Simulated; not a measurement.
# BaHg3: which structure is lowest, part 2 of 3

Aim: relax 2 candidate structures of BaHg3 by the same steps and rank them by energy.

DFT PBE, scalar-relativistic, plane waves, PAW.

**5. A first look at the start (candidate B)**

input.yaml reads:

```yaml
crystal:
  lattice:
    - [-2.3986568141, 2.3986568141, 5.3580385978]
    - [2.3986568141, -2.3986568141, 5.3580385978]
    - [2.3986568141, 2.3986568141, -5.3580385978]
  atoms:
    - { symbol: Ba, position: [0.0, 0.0, 0.0] }
    - { symbol: Hg, position: [0.5, 0.5, 0.0] }
    - { symbol: Hg, position: [0.25, 0.75, 0.5] }
    - { symbol: Hg, position: [0.75, 0.25, 0.5] }
basis:
  ecutwfc: 420
kpoints:
  mp_grid: { grid: [6, 6, 6] }
hamiltonian:
  xc: pbe
scf:
  occupations: { method: gaussian, width: 0.1 }
  lower_state_search: "off"
output:
  forces: true
  stress: true
  eigenvalues: true
```

The run is started by

```
$ dft run input.yaml --threads 1 --pin off --max-ram 2560MiB --backend cpu --events-out ev --progress --plain --runs-dir out
```

Output (excerpt; [...] marks lines left out):

```text
Warning: RAYON_NUM_THREADS=1 ignored (pool sized by the plan → 1); use --threads N
[...]
Pseudopotentials: kind: paw
Pseudopotential: Ba, paw, valence charge 10, recommended cutoff 420 eV (normal), Ba.paw
Pseudopotential: Hg, paw, valence charge 20, recommended cutoff 420 eV (normal), Hg.paw
Functional definition: PBE
[...]
Crystal: 4 atoms, lattice volume = 123.311 Å³
[...]
--- Forces (eV/Å), atoms counted from 1 ---
  atom   1  Ba    -0.00000000     0.00000000     0.00000000
  atom   2  Hg     0.00000000     0.00000000     0.00000000
  atom   3  Hg     0.00000000    -0.00000000     0.00000000
  atom   4  Hg     0.00000000    -0.00000000     0.00000000
[...]
--- Stress (GPa, compression-positive) ---
        2.076058       0.000000       0.000000
        0.000000       2.076058      -0.000000
        0.000000      -0.000000      -0.513039
  P = ⅓ Tr σ = 1.2130 GPa (12.130 kbar)
--- Band table (eV; the first three rows and the last of 30) ---
[...]
```

Wall time 11 s (1 thread of Arm Neoverse V1, shared host); peak memory 0.45 GiB.

The probe gives pressure 1.2 GPa, largest force 0.00 eV/Å, gap on this mesh none (metal). By this gap the next run takes a mesh of 14×14×14.

**6. Relaxing cell and atoms (candidate B)**

Changes to input.yaml since step 5:

```diff
@@ -13,3 +13,3 @@
 kpoints:
-  mp_grid: { grid: [6, 6, 6] }
+  mp_grid: { grid: [14, 14, 14] }
 hamiltonian:
@@ -18,3 +18,2 @@
   occupations: { method: gaussian, width: 0.1 }
-  lower_state_search: "off"
 output:
@@ -23 +22,6 @@
   eigenvalues: true
+relax:
+  adjacent_minimum: "off"
+  f_tol: 0.01
+  max_steps: 80
+  cell: { stress_tol: 0.05 }
```

The run is started by

```
$ dft run input.yaml --threads 1 --pin off --max-ram 2560MiB --backend cpu --events-out ev --progress --plain --runs-dir out
```

Output:

```text
Warning: RAYON_NUM_THREADS=1 ignored (pool sized by the plan → 1); use --threads N
[... 9 set-up lines as earlier in the session ...]
Crystal: 4 atoms, lattice volume = 123.311 Å³
Basis set: ecut = 420 eV, 2397 PW (Γ), exchange–correlation on 90×90×90 points (8 copies of the dense FFT grid, shifted against one another)
Bands: 42, of which v1, the nominal top of the filled ones, is band 35 counted from 1 (34 counted from 0)
Symmetry: 16 space group operations
Space group: I4/mmm (ITA 139), of the structure as read, at distance tolerance 5.0e-5 Å
k-points: 244 of 2744
[... 8 set-up lines as earlier in the session ...]
SCF iter   1: F=—  HF=-47391.467855 eV  |F-HF|=—  |Δ(HF+E_count)|=         —  Δρ=1.37e-3  dr2=2.87e-3  ethr=1.77e-3  ⟨swp⟩=9.5  Hψ=46997  notcnv=0
preconditioner: auto → Kerker (q_TF=auto, 2.483 Å⁻¹)  [metal: Δε(μ)=0.001 eV  Ē_g=9.792 eV  σ=0.100 eV  W_gap=0.01  n_scr=32 (ndim 8)  ℏωp=22.2 eV  f_vac=0.000  D(μ)=2.11/eV (n_scr^D=10)]
SCF iter   2: F=—  HF=-47391.467093 eV  |F-HF|=—  |Δ(HF+E_count)|=   7.61e-4  Δρ=9.51e-4  dr2=1.86e-3  ethr=4.10e-6  ⟨swp⟩=3.5  Hψ=22240  notcnv=0
SCF iter   3: F=—  HF=-47391.466980 eV  |F-HF|=—  |Δ(HF+E_count)|=   1.14e-4  Δρ=3.33e-4  dr2=1.66e-4  ethr=2.65e-6  ⟨swp⟩=2.0  Hψ=16871  notcnv=0
SCF iter   4: F=—  HF=-47391.466985 eV  |F-HF|=—  |Δ(HF+E_count)|=   5.10e-6  Δρ=1.26e-4  dr2=4.42e-5  ethr=2.36e-7  ⟨swp⟩=2.4  Hψ=17792  notcnv=0
SCF iter   5: F=—  HF=-47391.467086 eV  |F-HF|=—  |Δ(HF+E_count)|=   1.01e-4  Δρ=4.73e-5  dr2=6.89e-6  ethr=6.31e-8  ⟨swp⟩=2.1  Hψ=14936  notcnv=0
SCF iter   6: F=—  HF=-47391.467085 eV  |F-HF|=—  |Δ(HF+E_count)|=   8.98e-7  Δρ=2.03e-5  dr2=1.29e-6  ethr=9.85e-9  ⟨swp⟩=2.0  Hψ=16181  notcnv=0
SCF iter   7: F=—  HF=-47391.467085 eV  |F-HF|=—  |Δ(HF+E_count)|=   2.17e-7  Δρ=1.06e-5  dr2=3.85e-7  ethr=1.84e-9  ⟨swp⟩=2.0  Hψ=16757  notcnv=0
SCF iter   8: F=-47391.467085 eV  HF=-47391.467085 eV  |F-HF|=4.43e-8  |Δ(HF+E_count)|=   9.44e-8  Δρ=3.46e-6  dr2=5.73e-8  ethr=1.43e-10  ⟨swp⟩=9.3  Hψ=55284  notcnv=0
SCF 1 converged in 8 iterations: F = -47391.467085 eV  dr2 = 5.73e-8
relax step   1: F+E_penalty+E_count = -47391.46708451 eV  Δ(F+E_penalty+E_count) = +0.000e0 eV  max|allowed force component| = 1.355e-19 eV/Å  Δτ_max = 0.0000 Å  P = +1.207 GPa  Ω = 123.311 Å³  (8 SCF iters, dr2 threshold 1.00e-7 eV, accepted)
Crystal: 4 atoms, lattice volume = 127.520 Å³
Basis set: ecut = 420 eV, 2541 PW (Γ), exchange–correlation on 90×90×90 points (8 copies of the dense FFT grid, shifted against one another)
[... 2 set-up lines as earlier in the session ...]
iter 1 solved again at ethr=2.20e-5 eV; its pass at ethr=3.10e-3 eV (dr2=1.54e-2 eV) is discarded
SCF iter   1: F=—  HF=-47391.532507 eV  |F-HF|=—  |Δ(HF+E_count)|=         —  Δρ=2.09e-3  dr2=1.55e-2  ethr=2.20e-5  ⟨swp⟩=2.5  Hψ=62886  notcnv=0
preconditioner: auto → Kerker (q_TF=auto, 2.469 Å⁻¹)  [metal: Δε(μ)=0.007 eV  Ē_g=9.763 eV  σ=0.100 eV  W_gap=0.04  n_scr=32 (ndim 8)  ℏωp=21.8 eV  f_vac=0.000  D(μ)=2.30/eV (n_scr^D=14)]
SCF iter   2: F=—  HF=-47391.529681 eV  |F-HF|=—  |Δ(HF+E_count)|=   2.83e-3  Δρ=1.24e-3  dr2=6.89e-3  ethr=2.20e-5  ⟨swp⟩=1.3  Hψ=10464  notcnv=0
SCF iter   3: F=—  HF=-47391.527768 eV  |F-HF|=—  |Δ(HF+E_count)|=   1.91e-3  Δρ=3.94e-4  dr2=7.08e-4  ethr=9.84e-6  ⟨swp⟩=2.1  Hψ=18122  notcnv=0
SCF iter   4: F=—  HF=-47391.527558 eV  |F-HF|=—  |Δ(HF+E_count)|=   2.10e-4  Δρ=1.24e-4  dr2=5.15e-5  ethr=1.01e-6  ⟨swp⟩=2.0  Hψ=18279  notcnv=0
SCF iter   5: F=—  HF=-47391.527645 eV  |F-HF|=—  |Δ(HF+E_count)|=   8.69e-5  Δρ=3.89e-5  dr2=2.97e-6  ethr=7.36e-8  ⟨swp⟩=2.0  Hψ=18522  notcnv=0
SCF iter   6: F=-47391.527646 eV  HF=-47391.527646 eV  |F-HF|=2.42e-8  |Δ(HF+E_count)|=   3.13e-7  Δρ=1.52e-5  dr2=2.85e-7  ethr=5.71e-10  ⟨swp⟩=10.0  Hψ=60693  notcnv=0
SCF 2 converged in 6 iterations: F = -47391.527646 eV  dr2 = 2.85e-7
relax step   2: F+E_penalty+E_count = -47391.52764565 eV  Δ(F+E_penalty+E_count) = -6.056e-2 eV  max|allowed force component| = 6.939e-18 eV/Å  Δτ_max = 0.0000 Å  P = +0.136 GPa  Ω = 127.520 Å³  energy of the carried Pulay correction = -8.413e-4 eV  (6 SCF iters, dr2 threshold 4.00e-7 eV, accepted)
Crystal: 4 atoms, lattice volume = 128.366 Å³
Basis set: ecut = 420 eV, 2477 PW (Γ), exchange–correlation on 90×90×90 points (8 copies of the dense FFT grid, shifted against one another)
iter 1 solved again at ethr=4.64e-6 eV; its pass at ethr=3.10e-3 eV (dr2=3.25e-3 eV) is discarded
SCF iter   1: F=—  HF=-47391.566065 eV  |F-HF|=—  |Δ(HF+E_count)|=         —  Δρ=1.45e-3  dr2=3.46e-3  ethr=4.64e-6  ⟨swp⟩=4.1  Hψ=77567  notcnv=0
preconditioner: auto → Kerker (q_TF=auto, 2.466 Å⁻¹)  [metal: Δε(μ)=0.003 eV  Ē_g=9.690 eV  σ=0.100 eV  W_gap=0.02  n_scr=30 (ndim 8)  ℏωp=21.7 eV  f_vac=0.000  D(μ)=2.19/eV (n_scr^D=10)]
SCF iter   2: F=—  HF=-47391.565721 eV  |F-HF|=—  |Δ(HF+E_count)|=   3.44e-4  Δρ=9.26e-4  dr2=1.65e-3  ethr=4.64e-6  ⟨swp⟩=1.2  Hψ=10375  notcnv=0
SCF iter   3: F=—  HF=-47391.565574 eV  |F-HF|=—  |Δ(HF+E_count)|=   1.47e-4  Δρ=2.59e-4  dr2=1.09e-4  ethr=2.36e-6  ⟨swp⟩=2.0  Hψ=17837  notcnv=0
SCF iter   4: F=—  HF=-47391.565686 eV  |F-HF|=—  |Δ(HF+E_count)|=   1.12e-4  Δρ=2.69e-4  dr2=8.63e-5  ethr=1.56e-7  ⟨swp⟩=3.2  Hψ=21269  notcnv=0
SCF iter   5: F=—  HF=-47391.565661 eV  |F-HF|=—  |Δ(HF+E_count)|=   2.52e-5  Δρ=8.93e-5  dr2=1.20e-5  ethr=1.23e-7  ⟨swp⟩=2.0  Hψ=17593  notcnv=0
SCF iter   6: F=—  HF=-47391.565658 eV  |F-HF|=—  |Δ(HF+E_count)|=   3.33e-6  Δρ=4.16e-5  dr2=2.18e-6  ethr=1.72e-8  ⟨swp⟩=2.0  Hψ=18452  notcnv=0
SCF iter   7: F=-47391.565657 eV  HF=-47391.565657 eV  |F-HF|=1.46e-10  |Δ(HF+E_count)|=   7.30e-7  Δρ=3.69e-6  dr2=3.57e-8  ethr=5.71e-10  ⟨swp⟩=8.3  Hψ=71077  notcnv=0
SCF 3 converged in 7 iterations: F = -47391.565657 eV  dr2 = 3.57e-8
relax step   3: F+E_penalty+E_count = -47391.56565722 eV  Δ(F+E_penalty+E_count) = -3.801e-2 eV  max|allowed force component| = 1.301e-18 eV/Å  Δτ_max = 0.0000 Å  P = -0.230 GPa  Ω = 128.366 Å³  energy of the carried Pulay correction = -9.880e-4 eV  (7 SCF iters, dr2 threshold 4.00e-7 eV, accepted)
Crystal: 4 atoms, lattice volume = 126.904 Å³
Basis set: ecut = 420 eV, 2473 PW (Γ), exchange–correlation on 90×90×90 points (8 copies of the dense FFT grid, shifted against one another)
iter 1 solved again at ethr=5.66e-6 eV; its pass at ethr=3.10e-3 eV (dr2=3.96e-3 eV) is discarded
SCF iter   1: F=—  HF=-47391.579834 eV  |F-HF|=—  |Δ(HF+E_count)|=         —  Δρ=1.44e-3  dr2=4.11e-3  ethr=5.66e-6  ⟨swp⟩=4.2  Hψ=78561  notcnv=0
preconditioner: auto → Kerker (q_TF=auto, 2.471 Å⁻¹)  [metal: Δε(μ)=0.001 eV  Ē_g=9.691 eV  σ=0.100 eV  W_gap=0.01  n_scr=34 (ndim 8)  ℏωp=21.9 eV  f_vac=0.000  D(μ)=2.18/eV (n_scr^D=14)]
SCF iter   2: F=—  HF=-47391.579151 eV  |F-HF|=—  |Δ(HF+E_count)|=   6.83e-4  Δρ=8.95e-4  dr2=1.86e-3  ethr=5.66e-6  ⟨swp⟩=1.4  Hψ=11719  notcnv=0
SCF iter   3: F=—  HF=-47391.578815 eV  |F-HF|=—  |Δ(HF+E_count)|=   3.36e-4  Δρ=3.72e-4  dr2=1.87e-4  ethr=2.66e-6  ⟨swp⟩=2.2  Hψ=17015  notcnv=0
SCF iter   4: F=—  HF=-47391.578940 eV  |F-HF|=—  |Δ(HF+E_count)|=   1.25e-4  Δρ=3.93e-4  dr2=2.17e-4  ethr=2.67e-7  ⟨swp⟩=3.1  Hψ=21720  notcnv=0
SCF iter   5: F=—  HF=-47391.578873 eV  |F-HF|=—  |Δ(HF+E_count)|=   6.78e-5  Δρ=7.12e-5  dr2=1.06e-5  ethr=2.67e-7  ⟨swp⟩=2.2  Hψ=18509  notcnv=0
SCF iter   6: F=—  HF=-47391.578869 eV  |F-HF|=—  |Δ(HF+E_count)|=   3.89e-6  Δρ=3.18e-5  dr2=1.25e-6  ethr=1.51e-8  ⟨swp⟩=2.4  Hψ=19824  notcnv=0
SCF iter   7: F=-47391.578869 eV  HF=-47391.578869 eV  |F-HF|=3.05e-8  |Δ(HF+E_count)|=   9.93e-8  Δρ=1.03e-5  dr2=1.17e-7  ethr=5.71e-10  ⟨swp⟩=10.1  Hψ=66300  notcnv=0
SCF 4 converged in 7 iterations: F = -47391.578869 eV  dr2 = 1.17e-7
relax step   4: F+E_penalty+E_count = -47391.57886863 eV  Δ(F+E_penalty+E_count) = -1.321e-2 eV  max|allowed force component| = 1.897e-18 eV/Å  Δτ_max = 0.0000 Å  P = -0.115 GPa  Ω = 126.904 Å³  energy of the carried Pulay correction = -6.794e-4 eV  (7 SCF iters, dr2 threshold 4.00e-7 eV, accepted)
Crystal: 4 atoms, lattice volume = 126.021 Å³
Basis set: ecut = 420 eV, 2465 PW (Γ), exchange–correlation on 90×90×90 points (8 copies of the dense FFT grid, shifted against one another)
iter 1 solved again at ethr=2.21e-6 eV; its pass at ethr=3.10e-3 eV (dr2=1.55e-3 eV) is discarded
SCF iter   1: F=—  HF=-47391.580336 eV  |F-HF|=—  |Δ(HF+E_count)|=         —  Δρ=6.33e-4  dr2=9.55e-4  ethr=2.21e-6  ⟨swp⟩=5.5  Hψ=73499  notcnv=0
preconditioner: auto → Kerker (q_TF=auto, 2.474 Å⁻¹)  [metal: Δε(μ)=0.003 eV  Ē_g=9.721 eV  σ=0.100 eV  W_gap=0.02  n_scr=34 (ndim 8)  ℏωp=21.9 eV  f_vac=0.000  D(μ)=2.23/eV (n_scr^D=14)]
SCF iter   2: F=—  HF=-47391.580161 eV  |F-HF|=—  |Δ(HF+E_count)|=   1.76e-4  Δρ=3.65e-4  dr2=3.79e-4  ethr=1.36e-6  ⟨swp⟩=2.2  Hψ=15565  notcnv=0
SCF iter   3: F=—  HF=-47391.580057 eV  |F-HF|=—  |Δ(HF+E_count)|=   1.04e-4  Δρ=1.07e-4  dr2=4.08e-5  ethr=5.42e-7  ⟨swp⟩=2.2  Hψ=18137  notcnv=0
SCF iter   4: F=—  HF=-47391.580150 eV  |F-HF|=—  |Δ(HF+E_count)|=   9.31e-5  Δρ=3.31e-5  dr2=3.70e-6  ethr=5.82e-8  ⟨swp⟩=2.1  Hψ=18522  notcnv=0
SCF iter   5: F=—  HF=-47391.580149 eV  |F-HF|=—  |Δ(HF+E_count)|=   5.19e-7  Δρ=1.24e-5  dr2=1.99e-7  ethr=5.29e-9  ⟨swp⟩=2.2  Hψ=18914  notcnv=0
SCF iter   6: F=-47391.580150 eV  HF=-47391.580150 eV  |F-HF|=1.75e-9  |Δ(HF+E_count)|=   1.00e-7  Δρ=3.81e-6  dr2=1.85e-8  ethr=1.71e-10  ⟨swp⟩=10.1  Hψ=65459  notcnv=0
SCF 5 converged in 6 iterations: F = -47391.580150 eV  dr2 = 1.85e-8
relax step   5: F+E_penalty+E_count = -47391.58014951 eV  Δ(F+E_penalty+E_count) = -1.281e-3 eV  max|allowed force component| = 1.301e-18 eV/Å  Δτ_max = 0.0000 Å  P = +0.003 GPa  Ω = 126.021 Å³  energy of the carried Pulay correction = -4.960e-4 eV  (6 SCF iters, dr2 threshold 1.20e-7 eV, accepted)
[... 1 set-up line as earlier in the session ...]
iter 1 solved again at ethr=3.75e-7 eV; its pass at ethr=3.10e-3 eV (dr2=2.63e-4 eV) is discarded
SCF iter   1: F=—  HF=-47391.578120 eV  |F-HF|=—  |Δ(HF+E_count)|=         —  Δρ=4.34e-4  dr2=9.27e-6  ethr=3.75e-7  ⟨swp⟩=4.0  Hψ=75917  notcnv=0
preconditioner: auto → Kerker (q_TF=auto, 2.474 Å⁻¹)  [metal: Δε(μ)=0.006 eV  Ē_g=9.735 eV  σ=0.100 eV  W_gap=0.04  n_scr=34 (ndim 8)  ℏωp=21.9 eV  f_vac=0.000  D(μ)=2.22/eV (n_scr^D=14)]
SCF iter   2: F=—  HF=-47391.580045 eV  |F-HF|=—  |Δ(HF+E_count)|=   1.93e-3  Δρ=2.21e-4  dr2=2.44e-6  ethr=1.32e-8  ⟨swp⟩=2.0  Hψ=18504  notcnv=0
SCF iter   3: F=—  HF=-47391.580764 eV  |F-HF|=—  |Δ(HF+E_count)|=   7.19e-4  Δρ=5.65e-6  dr2=1.89e-8  ethr=3.48e-9  ⟨swp⟩=2.1  Hψ=17260  notcnv=0
SCF iter   4: F=—  HF=-47391.580764 eV  |F-HF|=—  |Δ(HF+E_count)|=   1.14e-7  Δρ=1.78e-6  dr2=6.09e-9  ethr=2.70e-11  ⟨swp⟩=2.1  Hψ=18800  notcnv=0
SCF iter   5: F=—  HF=-47391.580764 eV  |F-HF|=—  |Δ(HF+E_count)|=  9.31e-10  Δρ=8.76e-7  dr2=2.02e-9  ethr=8.70e-12  ⟨swp⟩=1.5  Hψ=11238  notcnv=0
SCF iter   6: F=—  HF=-47391.580764 eV  |F-HF|=—  |Δ(HF+E_count)|=  5.24e-10  Δρ=3.58e-7  dr2=3.38e-10  ethr=2.88e-12  ⟨swp⟩=2.0  Hψ=17700  notcnv=0
SCF iter   7: F=-47391.580764 eV  HF=-47391.580764 eV  |F-HF|=1.46e-11  |Δ(HF+E_count)|=  1.46e-11  Δρ=9.39e-8  dr2=2.17e-11  ethr=1.00e-12  ⟨swp⟩=4.4  Hψ=48991  notcnv=0
SCF 6 converged in 7 iterations: F = -47391.580764 eV  dr2 = 2.17e-11
relax step   6: F+E_penalty+E_count = -47391.58076369 eV  Δ(F+E_penalty+E_count) = -6.142e-4 eV  max|allowed force component| = 3.469e-18 eV/Å  Δτ_max = 0.0000 Å  P = +0.003 GPa  Ω = 126.021 Å³  stress off target by 2.61e-2 GPa  SCF on the basis re-selected at this cell (its energy is not comparable with the rows above)  (7 SCF iters)
basis re-selected at this cell: Δ(F+E_penalty+E_count) = -6.142e-4 eV, ΔP = +0.000 GPa vs the last step (what re-selecting the basis moved, of the pressure what is left beyond the Pulay correction that the steps carried, after the strain that the cell walked since its last selection, with what the two solves' SCF thresholds leave and, on support functions, any second-order correction that the steps lacked; it is no measure of the basis error at this ecutwfc). This SCF's stress stands 2.61e-2 GPa from its target on what of the cell is left free (relax.cell.stress_tol is 5.00e-2 GPa) and its largest allowed force component is 3.47e-18 eV/Å (relax.f_tol is 1.00e-2 eV/Å): within both
SCF converged after 7 iterations
Free energy (F): -47391.580764 eV
Harris-Foulkes:  -47391.580764 eV  (|F-HF|=1.46e-11)
Internal energy: -47391.569684 eV  (E = F + TS)
E sigma→0 (E₀):  -47391.575224 eV
Entropy (-TS):   -0.011080 eV (-2.770 meV/atom)
Fermi energy:    11.381203 eV
--- Per-component energies (eV) ---
  E_band       = -1412.304210
  E_kinetic    = 1982.083869
  E_local      = -9504.384242  (includes V_loc(G=0)·N_el)
  E_nonlocal   = 272.149428
  E_hartree    = 4063.190699
  E_xc         = -830.476333
  E_vxc        = -923.751380  (∫ρ·V_xc dr)
  E_paw        = -35060.376351  (= ΣΔE_a)
  E_vpaw       = -1364.786299  (= ΣTr[D̂ρ^β])
  E_aug_tail   = 0.002778  (compensation charges beyond the density's cutoff)
  E_ewald      = -8313.759531
  E_smearing   = -0.011080  (= −TS)
  E_closure    = -0.000000  (closes the sum)
  Σ components = -47391.580764   (vs F -47391.580764, Δ=0.00e0)
--- Forces (eV/Å), atoms counted from 1 ---
  atom   1  Ba    -0.00000000     0.00000000    -0.00000000
  atom   2  Hg     0.00000000     0.00000000     0.00000000
  atom   3  Hg     0.00000000    -0.00000000     0.00000000
  atom   4  Hg    -0.00000000    -0.00000000     0.00000000
  max |Σ_I F_I| component: 6.94e-18 eV/Å
--- Stress (GPa, compression-positive) ---
        0.017747       0.000000       0.000000
        0.000000       0.017747       0.000000
        0.000000      -0.000000      -0.026067
  P = ⅓ Tr σ = 0.0031 GPa (0.031 kbar)
--- Band table (eV; the first three rows and the last of 244) ---
  k-point 0: bands = ["-103.7933", "-103.7932", "-103.5938", "-52.2353", "-52.2349", "-52.2262", "-52.2262", "-52.2231", "-52.2231", "-52.0449", "-52.0449", "-51.9894", "-17.0134", "-2.3368", "-2.2436", "-2.2436", "3.8651", "3.8917", "4.1271", "4.1314", "4.2333", "4.2333", "4.2590", "4.2590", "4.3729", "4.5119", "4.5287", "4.6360", "4.7432", "4.7445", "4.7445", "4.8272", "9.4051", "9.6715", "11.5355", "11.5355", "11.7221", "12.1229", "14.1487", "14.1487", "14.9020", "15.1070"]
  k-point 1: bands = ["-103.7933", "-103.7932", "-103.5938", "-52.2353", "-52.2349", "-52.2262", "-52.2260", "-52.2233", "-52.2231", "-52.0449", "-52.0449", "-51.9894", "-17.0131", "-2.3370", "-2.2534", "-2.2466", "3.8814", "3.9205", "4.1344", "4.1959", "4.2338", "4.2352", "4.2438", "4.2495", "4.3987", "4.5052", "4.5360", "4.6338", "4.7080", "4.7433", "4.7469", "4.8294", "9.1519", "9.6531", "11.2312", "11.6482", "11.9325", "12.5162", "13.3791", "14.3231", "15.0054", "15.9284"]
  k-point 2: bands = ["-103.7933", "-103.7932", "-103.5938", "-52.2353", "-52.2349", "-52.2262", "-52.2256", "-52.2238", "-52.2231", "-52.0449", "-52.0449", "-51.9894", "-17.0121", "-2.3377", "-2.2780", "-2.2550", "3.9112", "4.0081", "4.1434", "4.2105", "4.2231", "4.2348", "4.2386", "4.3838", "4.4408", "4.4851", "4.5792", "4.6132", "4.6350", "4.7500", "4.7518", "4.8297", "8.6915", "9.5542", "10.8591", "11.4935", "12.5953", "12.8094", "13.1191", "14.7621", "15.0239", "15.8405"]
  k-point 243: bands = ["-103.7933", "-103.7932", "-103.5938", "-52.2353", "-52.2349", "-52.2262", "-52.2262", "-52.2231", "-52.2231", "-52.0449", "-52.0449", "-51.9894", "-17.0116", "-2.4103", "-2.2370", "-2.2370", "3.8788", "3.8917", "3.8917", "3.9646", "3.9801", "4.1320", "4.4264", "4.4451", "4.4451", "4.5870", "4.6309", "4.8078", "4.8267", "4.8968", "4.8968", "5.9394", "6.4628", "8.8895", "11.7201", "11.7201", "13.6822", "14.3491", "14.3491", "14.8266", "15.3546", "15.5930"]
--- Relaxed structure (5 steps of the walk, 5 accepted, 1 SCFs on fresh bases) ---
  F+E_penalty+E_count = -47391.58076369 eV   max|allowed force component| = 3.469e-18 eV/Å   (the final SCF, on the basis selected at the relaxed cell)
  cell:  # Å, volume = 126.0210 Å³
    - [-2.560093709175748, 2.560093709175748, 4.806966836931246]
    - [2.560093709175748, -2.560093709175748, 4.806966836931246]
    - [2.560093709175748, 2.560093709175748, -4.806966836931246]
  atoms:
    - { symbol: Ba, position: [-9.983620884258463e-37, -6.615721597973347e-35, -6.813844047117488e-35] }
    - { symbol: Hg, position: [0.5, 0.5, -1.3666402437824532e-34] }
    - { symbol: Hg, position: [0.25000000000000006, 0.75, 0.5] }
    - { symbol: Hg, position: [0.75, 0.25000000000000006, 0.5] }
```

Run time: 9.2 min. Hardware: 1 thread of Arm Neoverse V1, shared host; peak memory 1.1 GiB.

Relaxation path:

```
step  E - E(step 1) (eV/cell)  largest force component (eV/Å)  pressure (GPa)  volume (Å³)
   1                   0.0000                          0.0000            1.21       123.31
   2                  -0.0606                          0.0000            0.14       127.52
   3                  -0.0986                          0.0000           -0.23       128.37
   4                  -0.1118                          0.0000           -0.12       126.90
   5                  -0.1131                          0.0000            0.00       126.02
   6                  -0.1137                          0.0000            0.00       126.02
```

Step 1 is the start. Step 6 repeats the geometry before it on a plane-wave basis chosen anew for that cell, so its energy need not be comparable with the rows above.

Lengths and angles in the start's conventional setting:

|  | before | after | change |
| --- | --- | --- | --- |
| a (Å) | 4.797 | 5.120 | +6.7 % |
| b (Å) | 4.797 | 5.120 | +6.7 % |
| c (Å) | 10.716 | 9.614 | -10.3 % |
| volume (Å³/atom) | 30.83 | 31.51 | +2.2 % |
| shortest distance (Å) | 3.392 | 3.512 | +3.5 % |
| space group (0.01 Å) | I4/mmm | I4/mmm | same |

Forces and stress were held to the start's 16 operations: a distortion of lower symmetry was not tested.

[end of part 2 of 3]
